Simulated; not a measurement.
# CoO: a scan of the volume, part 3 of 4

Aim, for CoO: follow energy and moments against volume.

DFT PBE+U, scalar-relativistic, plane waves, PAW.

## Step 6: V/V0 = 1.04, start: antiferromagnetic, doubled cell, propagation vector (0, 0, 1/2)

File input.yaml:

```yaml
crystal:
  lattice:
    - [2.6962717881, 0.0, 0.0]
    - [0.0, 2.6962717881, 0.0]
    - [0.0, 0.0, 5.3925435761]
  atoms:
    - { symbol: Co, position: [0.0, 1.0, 1.0], spin: 3.0 }
    - { symbol: O, position: [0.5, 0.5, 0.25] }
    - { symbol: Co, position: [0.0, 1.0, 0.5], spin: -3.0 }
    - { symbol: O, position: [0.5, 0.5, 0.75] }
basis:
  ecutwfc: 420
kpoints:
  mp_grid: { grid: [10, 10, 5] }
hamiltonian:
  xc: pbe
  hubbard: { sites: [{ species: Co, l: d, u_eff: 3.32 }] }
scf:
  occupations: { method: gaussian, width: 0.02 }
output:
  forces: true
  stress: true
  eigenvalues: true
  populations: true
magnetization:
  spin_polarized: true
```

Command:

```bash
$ dft run input.yaml --threads 1 --pin off --max-ram 2560MiB --backend cpu --events-out ev --progress --plain --runs-dir out
```

The log of the run:

```text
[... 60 lines left out ...]
SCF converged after 16 iterations
Magnetization: 0.0000 μB (23.0000 up, 23.0000 down)
Absolute magnetization: 5.4310 μB (∫|ρ↑−ρ↓|, with the PAW one-centre terms)
Spin contamination: 2.8902 ħ² per cell (⟨S²⟩ above its minimum at these occupations)
Per-site moments (μB) at R_I (Å): [(2.5691714702642923, 0.9632039438948269), (1.7124610903873663e-16, 0.9632039438948269), (-2.5691714702642923, 0.9632039438948269), (-1.5917683626469792e-16, 0.9632039438948269)]
Free energy (F): -11381.412955 eV
Harris-Foulkes:  -11381.412955 eV  (|F-HF|=2.20e-10)
Internal energy: -11381.412955 eV  (E = F + TS)
E sigma→0 (E₀):  -11381.412955 eV
Fermi energy:    13.175639 eV
--- Per-component energies (eV) ---
  E_band       = -652.476395
  E_kinetic    = 1228.495032
  E_local      = -6817.224539  (includes V_loc(G=0)·N_el)
  E_nonlocal   = 1026.737956
  E_hartree    = 2785.978459
  E_xc         = -456.132842
  E_vxc        = -585.951631  (∫ρ·V_xc dr)
  E_hubbard    = 1.283062  (on-site DFT+U / exact-exchange correction)
  E_vhub       = -21.776739  (the Hubbard potential's part of the band-sum identity)
  E_paw        = -3352.202286  (= ΣΔE_a)
  E_vpaw       = -1054.714694  (= ΣTr[D̂ρ^β])
  E_aug_tail   = 0.004753  (compensation charges beyond the density's cutoff)
  E_ewald      = -5798.352551
  E_smearing   = -0.000000  (= −TS)
  E_closure    = 0.000000  (closes the sum)
  Σ components = -11381.412955   (vs F -11381.412955, Δ=0.00e0)
--- Forces (eV/Å), atoms counted from 1 ---
  atom   1  Co     0.00000000     0.00000000     0.00000000
  atom   2  O      0.00000000    -0.00000000    -0.00000000
  atom   3  Co     0.00000000     0.00000000     0.00000000
  atom   4  O      0.00000000     0.00000000     0.00000000
  max |Σ_I F_I| component: 4.26e-29 eV/Å
--- Stress (GPa, compression-positive) ---
       -9.305554       0.000000       0.000000
        0.000000      -9.305554       0.000000
        0.000000       0.000000      -8.105577
  P = ⅓ Tr σ = -8.9056 GPa (-89.056 kbar)
--- Band table (eV; the first three rows and the last of 126) ---
  k-point 0 ↑: bands = ["-83.9702", "-80.8121", "-47.2490", "-47.1981", "-47.1981", "-44.1482", "-44.1050", "-44.1050", "-5.6971", "-4.5854", "5.5248", "7.9064", "7.9520", "7.9520", "8.2892", "8.6159", "9.2440", "11.3018", "11.4410", "11.4437", "11.4437", "12.0413", "12.0413", "13.7334", "15.2319", "15.6122", "15.6122", "19.0752", "21.0232", "28.3557", "28.3574", "29.5379"]
  k-point 1 ↑: bands = ["-83.9700", "-80.8119", "-47.2490", "-47.1981", "-47.1981", "-44.1485", "-44.1049", "-44.1049", "-5.6060", "-4.7107", "5.8415", "7.9114", "7.9573", "7.9573", "8.2388", "8.6159", "9.2375", "10.6792", "11.2218", "11.3725", "11.3725", "12.1238", "12.1238", "14.5016", "15.2318", "15.5858", "15.5858", "18.2323", "22.1467", "27.6171", "28.4228", "29.3506"]
  k-point 2 ↑: bands = ["-83.9698", "-80.8117", "-47.2490", "-47.1981", "-47.1981", "-44.1490", "-44.1050", "-44.1050", "-5.3552", "-5.0154", "6.6592", "7.7817", "7.9196", "7.9658", "7.9658", "8.6160", "9.2267", "9.9866", "10.9533", "11.2807", "11.2807", "12.2327", "12.2327", "15.2316", "15.5420", "15.5420", "15.7444", "17.0205", "24.0389", "25.9834", "28.6144", "28.9916"]
  k-point 62 ↓: bands = ["-83.9578", "-80.7987", "-47.2571", "-47.2571", "-47.2366", "-44.1745", "-44.1745", "-44.1349", "-3.7563", "-3.4736", "6.3621", "6.3621", "6.8962", "8.1952", "8.1952", "9.0546", "9.9195", "10.1162", "10.6086", "10.6086", "10.6155", "11.7320", "12.2636", "15.1683", "15.1683", "15.5890", "18.7908", "19.4307", "21.4417", "21.4417", "22.6846", "22.6846"]
Occupation matrices written to <dir>
--- Löwdin populations: 4 sites ---
  site symbol       q [e]    m [muB]
     0     Co     15.8719     2.6057
     1      O      6.9895     0.0000
     2     Co     15.8719    -2.6057
     3      O      6.9895     0.0000
  spilling = 0.006024 (of n_electrons = 46.000000)
```

Run time: 7.6 s. Hardware: 1 thread of AMD EPYC 9R45 (Zen 5), shared host; peak memory 0.95 GiB.

This run gives -2845.3532 eV/atom at zero smearing, pressure -8.91 GPa and a gap of 1.12 eV on the mesh. Site moments in spheres: Co +2.57, Co -2.57 μB; cell moment 0.00 μB.

## Step 7: V/V0 = 1.1, start: antiferromagnetic, doubled cell, propagation vector (0, 0, 1/2)

input.yaml: that of step 6 with these lines changed.

```diff
@@ -2,5 +2,5 @@
   lattice:
-    - [2.6962717881, 0.0, 0.0]
-    - [0.0, 2.6962717881, 0.0]
-    - [0.0, 0.0, 5.3925435761]
+    - [2.7471568069, 0.0, 0.0]
+    - [0.0, 2.7471568069, 0.0]
+    - [0.0, 0.0, 5.4943136138]
   atoms:
```

Command:

```bash
$ dft run input.yaml --threads 1 --pin off --max-ram 2560MiB --backend cpu --events-out ev --progress --plain --runs-dir out
```

The log of the run:

```text
Warning: RAYON_NUM_THREADS=1 ignored (pool sized by the plan → 1); use --threads N
Co: projections on atomic orbitals take those of the free atom [Ne] 3s2 3p6 3d7 4s2, of charge +0.00 (hamiltonian.pseudopotentials.projection_atoms); the dataset's partial waves leave at most 1.4e-6 of an orbital's norm unspanned inside its sphere
O: projections on atomic orbitals take those of the free atom [He] 2s2 2p4, of charge +0.00 (hamiltonian.pseudopotentials.projection_atoms); the dataset's partial waves leave at most 1.9e-8 of an orbital's norm unspanned inside its sphere
[... 9 set-up lines as earlier in the session ...]
Crystal: 4 atoms, lattice volume = 41.465 Å³
Basis set: ecut = 420 eV, 839 PW (Γ), exchange–correlation on 40×40×80 points (8 copies of the dense FFT grid, shifted against one another)
Bands: 32, of which v1, the nominal top of the filled ones, is band 23 counted from 1 (22 counted from 0)
[... 1 set-up line as earlier in the session ...]
Space group: P4/mmm (ITA 123), of the structure as read, at distance tolerance 3.5e-5 Å
Magnetic group: BNS 123.348 (UNI 1008), of the structure as read, at distance tolerance 3.5e-5 Å
k-points: 63 of 500
[... 6 set-up lines as earlier in the session ...]
Starting moments: Σ|m| = 6 μB on 2 of 4 sites
Starting magnetic order: antiferromagnet; a translation exchanges its spin sublattices: spin-degenerate at every k-point
[... 2 set-up lines as earlier in the session ...]
SCF iter   1: F=—  HF=-11387.437378 eV  |F-HF|=—  |Δ(HF+E_count)|=         —  Δρ=3.89e-1 (↑3.89e-1 ↓3.89e-1)  dr2=1.52e2  dr2_m=1.90e1  M=0.000 μB ∫|m|=1.322 μB  β_m=0.30  ethr=3.10e-3  ⟨swp⟩=4.9  Hψ=7193  notcnv=0
preconditioner: auto → Kerker (q_TF=auto, 2.776 Å⁻¹)  [metal: Δε(μ)=0.005 eV  Ē_g=12.175 eV  σ=0.020 eV  W_gap=0.14  n_scr=16 (ndim 8)  ℏωp=31.6 eV  f_vac=0.000  D(μ)=7.44/eV (n_scr^D=140)]
spin=Collinear: Kerker preconditioning applied to the charge; magnetization (m = ρ↑ − ρ↓) channel mixes plain (no charge-response kernel on spin).
SCF iter   2: F=—  HF=-11381.250296 eV  |F-HF|=—  |Δ(HF+E_count)|=    6.19e0  Δρ=1.72e-1 (↑1.72e-1 ↓1.72e-1)  dr2=2.14e1  dr2_m=2.67e0  M=0.000 μB ∫|m|=5.836 μB  β_m=1.00  ethr=3.10e-3  ⟨swp⟩=3.3  Hψ=5173  notcnv=0  defer=198
SCF iter   3: F=—  HF=-11378.479112 eV  |F-HF|=—  |Δ(HF+E_count)|=    2.77e0  Δρ=7.26e-2 (↑7.26e-2 ↓7.26e-2)  dr2=4.03e0  dr2_m=1.44e-1  M=0.000 μB ∫|m|=5.539 μB  β_m=0.30  ethr=3.10e-3  ⟨swp⟩=3.2  Hψ=4640  notcnv=0  defer=202
SCF iter   4: F=—  HF=-11379.616585 eV  |F-HF|=—  |Δ(HF+E_count)|=    1.14e0  Δρ=3.37e-2 (↑3.37e-2 ↓3.37e-2)  dr2=3.15e-1  dr2_m=2.69e-1  M=0.000 μB ∫|m|=5.162 μB  β_m=0.30  ethr=3.10e-3  ⟨swp⟩=3.0  Hψ=4496  notcnv=0  defer=182
SCF iter   5: F=—  HF=-11380.355684 eV  |F-HF|=—  |Δ(HF+E_count)|=   7.39e-1  Δρ=1.56e-2 (↑1.56e-2 ↓1.56e-2)  dr2=6.44e-2  dr2_m=5.08e-2  M=0.000 μB ∫|m|=5.357 μB  β_m=1.00  ethr=6.84e-4  ⟨swp⟩=2.0  Hψ=2924  notcnv=0  defer=172
SCF iter   6: F=—  HF=-11380.840926 eV  |F-HF|=—  |Δ(HF+E_count)|=   4.85e-1  Δρ=1.31e-2 (↑1.31e-2 ↓1.31e-2)  dr2=2.17e-1  dr2_m=9.04e-3  M=0.000 μB ∫|m|=5.459 μB  β_m=1.00  ethr=1.40e-4  ⟨swp⟩=2.1  Hψ=3710  notcnv=0  defer=172
SCF iter   7: F=—  HF=-11381.024435 eV  |F-HF|=—  |Δ(HF+E_count)|=   1.84e-1  Δρ=8.54e-3 (↑8.54e-3 ↓8.54e-3)  dr2=1.17e-1  dr2_m=3.04e-4  M=0.000 μB ∫|m|=5.472 μB  β_m=1.00  ethr=1.40e-4  ⟨swp⟩=2.0  Hψ=2869  notcnv=0  defer=172
SCF iter   8: F=—  HF=-11381.126834 eV  |F-HF|=—  |Δ(HF+E_count)|=   1.02e-1  Δρ=6.11e-3 (↑6.11e-3 ↓6.11e-3)  dr2=6.35e-2  dr2_m=5.72e-5  M=0.000 μB ∫|m|=5.474 μB  β_m=0.30  ethr=1.40e-4  ⟨swp⟩=2.1  Hψ=2560  notcnv=0  defer=172
Mixer restart at iter 8: flushing history
spin-set hold released at iteration 8 (site moments contracting): the magnetisation degrees of freedom join the quasi-Newton model from the next iteration; the mixer history was flushed
SCF iter   9: F=—  HF=-11381.177720 eV  |F-HF|=—  |Δ(HF+E_count)|=   5.09e-2  Δρ=2.09e-3 (↑2.09e-3 ↓2.09e-3)  dr2=1.07e-2  dr2_m=3.58e-5  M=0.000 μB ∫|m|=5.461 μB  β_m=0.52  ethr=1.38e-4  ⟨swp⟩=2.3  Hψ=2993  notcnv=0  defer=172
SCF iter  10: F=—  HF=-11381.234022 eV  |F-HF|=—  |Δ(HF+E_count)|=   5.63e-2  Δρ=2.93e-3 (↑2.93e-3 ↓2.93e-3)  dr2=1.33e-2  dr2_m=6.81e-4  M=0.000 μB ∫|m|=5.483 μB  β_m=0.52  ethr=2.32e-5  ⟨swp⟩=2.1  Hψ=3969  notcnv=0  defer=172
SCF iter  11: F=—  HF=-11381.236323 eV  |F-HF|=—  |Δ(HF+E_count)|=   2.30e-3  Δρ=8.82e-4 (↑8.82e-4 ↓8.82e-4)  dr2=6.52e-4  dr2_m=1.29e-4  M=0.000 μB ∫|m|=5.477 μB  β_m=0.76  ethr=2.32e-5  ⟨swp⟩=2.3  Hψ=3424  notcnv=0  defer=172
SCF iter  12: F=—  HF=-11381.236320 eV  |F-HF|=—  |Δ(HF+E_count)|=   2.93e-6  Δρ=4.08e-4 (↑4.08e-4 ↓4.08e-4)  dr2=9.68e-5  dr2_m=1.33e-5  M=0.000 μB ∫|m|=5.473 μB  β_m=0.88  ethr=1.42e-6  ⟨swp⟩=2.1  Hψ=2920  notcnv=0  defer=172
SCF iter  13: F=—  HF=-11381.236320 eV  |F-HF|=—  |Δ(HF+E_count)|=   2.14e-7  Δρ=1.37e-4 (↑1.37e-4 ↓1.37e-4)  dr2=1.68e-5  dr2_m=1.67e-6  M=0.000 μB ∫|m|=5.473 μB  β_m=0.91  ethr=2.10e-7  ⟨swp⟩=2.0  Hψ=3137  notcnv=0  defer=172
SCF iter  14: F=—  HF=-11381.236318 eV  |F-HF|=—  |Δ(HF+E_count)|=   1.57e-6  Δρ=3.51e-5 (↑3.51e-5 ↓3.51e-5)  dr2=1.26e-6  dr2_m=6.87e-8  M=0.000 μB ∫|m|=5.473 μB  β_m=0.77  ethr=3.66e-8  ⟨swp⟩=2.0  Hψ=2710  notcnv=0  defer=172
SCF iter  15: F=—  HF=-11381.236318 eV  |F-HF|=—  |Δ(HF+E_count)|=   4.24e-7  Δρ=1.45e-5 (↑1.45e-5 ↓1.45e-5)  dr2=2.49e-7  dr2_m=5.69e-9  M=0.000 μB ∫|m|=5.473 μB  β_m=0.88  ethr=2.73e-9  ⟨swp⟩=2.0  Hψ=3008  notcnv=0  defer=172
SCF iter  16: F=-11381.236318 eV  HF=-11381.236318 eV  |F-HF|=2.09e-10  |Δ(HF+E_count)|=   1.46e-8  Δρ=2.94e-6 (↑2.94e-6 ↓2.94e-6)  dr2=5.08e-9  dr2_m=1.50e-9  M=0.000 μB ∫|m|=5.473 μB  ethr=2.17e-10  ⟨swp⟩=9.0  Hψ=7824  notcnv=0
SCF 1 converged in 16 iterations: F = -11381.236318 eV  dr2 = 5.08e-9
Symmetry: 4 space group operations
k-points: 156 of 500
Initial density: read from a saved state, or passed on in memory by an earlier SCF of this step, an earlier step, the calling program or the single point that the run made first
Starting moments: Σ|m| = 6 μB on 2 of 4 sites; this step starts from the density that it was given
Initial wavefunctions: those read from a saved state, or passed on in memory by an earlier step or the calling program
the translation (0, 0, 0.5) carries every atom to within crystal.symmetry.tolerance of an atom of its element with the starting moment reversed, but both spin channels are solved: the run starts from a saved state that isn't shown to keep it, or this solve from the single point that its walk made first
iter 1 solved again at ethr=1.11e-11 eV; its pass at ethr=2.17e-6 eV (dr2=5.09e-9 eV) is discarded
SCF iter   1: F=—  HF=-11381.236318 eV  |F-HF|=—  |Δ(HF+E_count)|=         —  Δρ=2.94e-6 (↑2.94e-6 ↓2.94e-6)  dr2=5.09e-9  dr2_m=1.50e-9  M=0.000 μB ∫|m|=5.473 μB  ethr=1.11e-11  ⟨swp⟩=1.0  Hψ=45364  notcnv=0
preconditioner: auto → none  [insulator: Δε(μ)=0.745 eV  Ē_g=12.126 eV  σ=0.020 eV  W_gap=1.00  n_scr=16 (ndim 8)  ℏωp=31.6 eV  f_vac=0.000  D(μ)=0.00/eV (n_scr^D=0)  ε∞_Penn≈7.8]
SCF converged after 16 iterations
Magnetization: 0.0000 μB (23.0000 up, 23.0000 down)
Absolute magnetization: 5.4691 μB (∫|ρ↑−ρ↓|, with the PAW one-centre terms)
Spin contamination: 2.9055 ħ² per cell (⟨S²⟩ above its minimum at these occupations)
Per-site moments (μB) at R_I (Å): [(2.5942974948069852, 0.9813818779688309), (1.578275971272923e-16, 0.9813818779688309), (-2.5942974948069852, 0.9813818779688309), (-1.4624885436058386e-16, 0.9813818779688309)]
Free energy (F): -11381.236318 eV
Harris-Foulkes:  -11381.236318 eV  (|F-HF|=2.09e-10)
Internal energy: -11381.236318 eV  (E = F + TS)
E sigma→0 (E₀):  -11381.236318 eV
Fermi energy:    12.006908 eV
--- Per-component energies (eV) ---
  E_band       = -696.665421
  E_kinetic    = 1224.467881
  E_local      = -6983.938113  (includes V_loc(G=0)·N_el)
  E_nonlocal   = 1026.158955
  E_hartree    = 2848.153735
  E_xc         = -454.816353
  E_vxc        = -584.118698  (∫ρ·V_xc dr)
  E_hubbard    = 1.219302  (on-site DFT+U / exact-exchange correction)
  E_vhub       = -21.858471  (the Hubbard potential's part of the band-sum identity)
  E_paw        = -3351.535663  (= ΣΔE_a)
  E_vpaw       = -1053.686068  (= ΣTr[D̂ρ^β])
  E_aug_tail   = 0.004802  (compensation charges beyond the density's cutoff)
  E_ewald      = -5690.950862
  E_smearing   = -0.000000  (= −TS)
  E_closure    = 0.000000  (closes the sum)
  Σ components = -11381.236318   (vs F -11381.236318, Δ=0.00e0)
--- Forces (eV/Å), atoms counted from 1 ---
  atom   1  Co    -0.00000000     0.00000000     0.00000000
  atom   2  O      0.00000000     0.00000000    -0.00000000
  atom   3  Co    -0.00000000     0.00000000     0.00000000
  atom   4  O      0.00000000     0.00000000     0.00000000
  max |Σ_I F_I| component: 1.38e-30 eV/Å
--- Stress (GPa, compression-positive) ---
      -16.075643       0.000000       0.000000
        0.000000     -16.075643       0.000000
        0.000000       0.000000     -15.096478
  P = ⅓ Tr σ = -15.7493 GPa (-157.493 kbar)
--- Band table (eV; the first three rows and the last of 126) ---
  k-point 0 ↑: bands = ["-85.0541", "-81.8802", "-48.3270", "-48.2856", "-48.2856", "-45.2114", "-45.1768", "-45.1768", "-6.2849", "-5.2969", "4.9188", "6.9358", "6.9358", "6.9627", "7.3620", "7.4945", "8.3103", "10.1876", "10.5720", "10.5749", "10.5749", "11.0936", "11.0936", "12.3791", "14.1501", "14.4913", "14.4913", "17.7125", "19.4928", "26.9666", "26.9682", "28.3474"]
  k-point 1 ↑: bands = ["-85.0539", "-81.8800", "-48.3270", "-48.2856", "-48.2856", "-45.2116", "-45.1767", "-45.1767", "-6.2029", "-5.4066", "5.2061", "6.9394", "6.9394", "6.9666", "7.3332", "7.4945", "8.3053", "9.7220", "10.1629", "10.5136", "10.5136", "11.1657", "11.1657", "13.1820", "14.1500", "14.4682", "14.4682", "16.8539", "20.6235", "26.1421", "27.0433", "28.1157"]
  k-point 2 ↑: bands = ["-85.0537", "-81.8798", "-48.3270", "-48.2856", "-48.2856", "-45.2120", "-45.1768", "-45.1768", "-5.9779", "-5.6753", "5.9393", "6.9451", "6.9451", "6.9729", "6.9861", "7.4946", "8.2970", "8.9891", "9.9107", "10.4344", "10.4344", "11.2614", "11.2614", "14.1499", "14.4056", "14.4301", "14.4301", "15.6542", "22.4972", "24.4450", "27.2657", "27.6861"]
  k-point 62 ↓: bands = ["-85.0448", "-81.8699", "-48.3327", "-48.3327", "-48.3174", "-45.2325", "-45.2325", "-45.2011", "-4.5466", "-4.3002", "5.5803", "5.5803", "5.9989", "7.5438", "7.5438", "8.0127", "8.9542", "9.1501", "9.5628", "9.6213", "9.6213", "10.5712", "11.2417", "14.0957", "14.0957", "14.4573", "17.4542", "18.1284", "20.1396", "20.1396", "21.2948", "21.2948"]
Occupation matrices written to <dir>
--- Löwdin populations: 4 sites ---
  site symbol       q [e]    m [muB]
     0     Co     15.8676     2.6298
     1      O      6.9907    -0.0000
     2     Co     15.8676    -2.6298
     3      O      6.9907    -0.0000
  spilling = 0.006162 (of n_electrons = 46.000000)
```

Wall time 7.9 s (1 thread of AMD EPYC 9R45 (Zen 5), shared host); peak memory 0.95 GiB.

Read-out: -2845.3091 eV/atom at zero smearing, pressure -15.75 GPa and a gap of 0.75 eV on the mesh. Site moments in spheres: Co +2.59, Co -2.59 μB; cell moment 0.00 μB.

[end of part 3 of 4]
